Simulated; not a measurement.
# Pa in [Hg] 5f2 6p5 6d1 7s2 6f1: an all-electron calculation

What are the levels of neutral protactinium, how large are its shells, and how does its energy divide?

The numbers are computed with a radial shooting solver on a logarithmic mesh, Libxc functionals (scalar-relativistic Kohn-Sham, SOGGA, spin-polarised, spherical densities, point nucleus; open shells are filled with parallel spins first), except any that are marked as measured or tabulated.

## Step 1: Starting point

```
element       : protactinium (Z = 91)
charge        : 0
electrons     : 91
configuration : [Hg] 5f2 6p5 6d1 7s2 6f1
```

The outer shells:

Pa
```
[Hg] core
5f [↑ ][↑ ][  ][  ][  ][  ][  ]
6p [↑↓][↑↓][↑ ]
6d [↑ ][  ][  ][  ][  ]
7s [↑↓]
6f [↑ ][  ][  ][  ][  ][  ][  ]
```

In the logs a row gives level, spin channel, occupation and eigenvalue; Etot, Ekin, Encl (electron-nucleus), Eh (Hartree) and Exc are energies, all in hartree; err is the last residual, it the number of iterations.

## Step 2: The calculation

Settings of this run:

```text
Z 91
configuration [Hg] 5f2 6p5 6d1 7s2 6f1 7p0 7d0 7f0
relativity scalar-relativistic
functional sogga,pbe
spin polarised
nucleus point
c 137.035999084
```

Output:

```text
1s      1   1.0000       -4153.62746624
2s      1   1.0000        -773.60753140
2p      1   3.0000        -644.80272318
3s      1   1.0000        -194.77157216
3p      1   3.0000        -158.93514548
3d      1   5.0000        -127.40937231
4s      1   1.0000         -49.46093019
4p      1   3.0000         -37.75483286
4d      1   5.0000         -25.82618211
4f      1   7.0000         -13.11416292
5s      1   1.0000         -11.12653267
5p      1   3.0000          -7.53738671
5d      1   5.0000          -3.72833501
5f      1   2.0000          -0.38267264
6s      1   1.0000          -1.98568917
6p      1   3.0000          -1.11089496
6d      1   1.0000          -0.30369715
7s      1   1.0000          -0.32027382
6f      1   1.0000          -0.01642206
7p      1   0.0000          -0.15528888
7d      1   0.0000          -0.03753733
7f      1   0.0000           0.00009666
1s      2   1.0000       -4153.62601650
2s      2   1.0000        -773.60603197
2p      2   3.0000        -644.80094317
3s      2   1.0000        -194.76456160
3p      2   3.0000        -158.92781879
3d      2   5.0000        -127.40325769
4s      2   1.0000         -49.45481756
4p      2   3.0000         -37.74921010
4d      2   5.0000         -25.82002756
4f      2   7.0000         -13.10587002
5s      2   1.0000         -11.10064724
5p      2   3.0000          -7.50429401
5d      2   5.0000          -3.68421968
5f      2   0.0000          -0.31612116
6s      2   1.0000          -1.90888437
6p      2   2.0000          -1.03355971
6d      2   0.0000          -0.25067213
7s      2   1.0000          -0.29067436
6f      2   0.0000           0.00027128
7p      2   0.0000          -0.14012765
7d      2   0.0000          -0.02892342
7f      2   0.0000           0.00060286
Etot -27197.61758945306
Ekin 31880.93625740561
Encl -68742.9064314272
Eh 10119.401644445548
Exc -455.04905987702557
err 1.2440821354438539e-08
it 25
```

## Step 3: Radial structure

From the orbitals of this run (lengths in bohr):

```
  level  occupation  energy (eV)      <r>  outermost maximum (interpolated)  90 % within  nodes
  1s up           1      -113026  0.01386                           0.00828       0.0256      0
1s down           1      -113026  0.01386                           0.00828       0.0256      0
  2s up           1       -21051  0.05823                            0.0491       0.0909      1
2s down           1       -21051  0.05823                            0.0491       0.0909      1
  2p up           3     -17546.0  0.05413                            0.0418       0.0885      0
2p down           3     -17545.9  0.05413                            0.0418       0.0885      0
  3s up           1      -5300.0   0.1502                             0.139        0.221      2
3s down           1      -5299.8   0.1502                             0.139        0.221      2
  3p up           3      -4324.8   0.1543                             0.141        0.231      1
3p down           3      -4324.6   0.1543                             0.141        0.231      1
  3d up           5      -3467.0   0.1403                             0.116        0.217      0
3d down           5      -3466.8   0.1403                             0.116        0.217      0
  4s up           1      -1345.9   0.3259                             0.310        0.466      3
4s down           1      -1345.7   0.3259                             0.310        0.466      3
  4p up           3      -1027.4   0.3507                             0.330        0.506      2
4p down           3      -1027.2   0.3507                             0.330        0.506      2
  4d up           5      -702.77   0.3643                             0.334        0.539      1
4d down           5      -702.60   0.3643                             0.334        0.539      1
  4f up           7      -356.85   0.3623                             0.291        0.562      0
4f down           7      -356.63   0.3622                             0.291        0.562      0
  5s up           1      -302.77   0.6820                             0.646        0.963      4
5s down           1      -302.06   0.6814                             0.646        0.962      4
  5p up           3      -205.10   0.7685                             0.718         1.09      3
5p down           3      -204.20   0.7674                             0.718         1.09      3
  5d up           5      -101.45   0.9075                             0.816         1.32      2
5d down           5      -100.25   0.9046                             0.815         1.32      2
  6s up           1      -54.033    1.498                              1.38         2.12      5
6s down           1      -51.943    1.496                              1.38         2.12      5
  6p up           3      -30.229    1.825                              1.64         2.62      4
6p down           2      -28.125    1.835                              1.64         2.64      4
  5f up           2      -10.413    1.495                              1.11         2.41      1
  7s up           1       -8.715    3.602                              3.25         5.14      6
5f down           0       -8.602    1.502                              1.10         2.44      1
  6d up           1       -8.264    2.759                              2.29         4.13      3
7s down           1       -7.910    3.726                              3.35         5.32      6
6d down           0       -6.821    2.907                              2.35         4.40      3
  7p up           0       -4.226    4.763                              4.19         6.88      5
7p down           0       -3.813    4.998                              4.32         7.30      5
  7d up           0       -1.021    11.48                              9.88         17.2      4
  6f up           1       -0.447    16.18                              16.2         22.5      2
```

Radial density 4πr²ρ:

```
r (bohr)  4πr²ρ (e/bohr)
0.000662           12.11
 0.00114           24.96
 0.00195           47.79
 0.00336           82.85
 0.00579           119.4
 0.00997           129.9
  0.0172           115.1
  0.0296           150.2
  0.0510           171.1
  0.0878           147.1
   0.151           147.7
   0.261           116.0
   0.446           66.24
   0.768           33.99
    1.32           11.63
    2.28           3.629
    3.93          0.8871
    6.77         0.05621
    11.7         0.05768
    20.1         0.05188
```

Radial Coulomb (F) and exchange (G) integrals, eV:

```
integral  shells  value
      F0  6f, 6f  1.518
      F2  6f, 6f  0.873
      F4  6f, 6f  0.594
      F6  6f, 6f  0.444
      F0  6f, 6d  1.878
      F2  6f, 6d  0.122
      F4  6f, 6d  0.026
      G1  6f, 6d  0.017
      G3  6f, 6d  0.011
      G5  6f, 6d  0.008
```

X-ray form factor f at sin θ/λ (1/Å): 0.05: 88.42, 0.15: 80.34, 0.25: 71.78, 0.4: 60.82, 0.6: 49.66, 1: 34.88, 1.5: 23.83.

## Step 4: Summary of results

```
                        quantity                   value
                    total energy     -27197.6176 hartree
exchange-correlation share of it                  1.67 %
                            −T/E                  1.1722
          highest occupied level        6f up, -0.447 eV
    most extended occupied level  6f up, <r> = 16.2 bohr
 radius at density 0.001 e/bohr³               5.06 bohr
    maxima of the radial density                       5
```

The radial density shows 5 maxima for 7 occupied principal shells; where shells overlap, one shows as a shoulder or not at all. −T/E is 1.172: with relativity the kinetic term as defined here no longer equals −E. This is not the tabulated ground configuration, so its levels and sizes aren't those of the ground state, and no measured value stands beside it.

Cost: the run behind this took 0.83 s on one thread (processor not recorded).
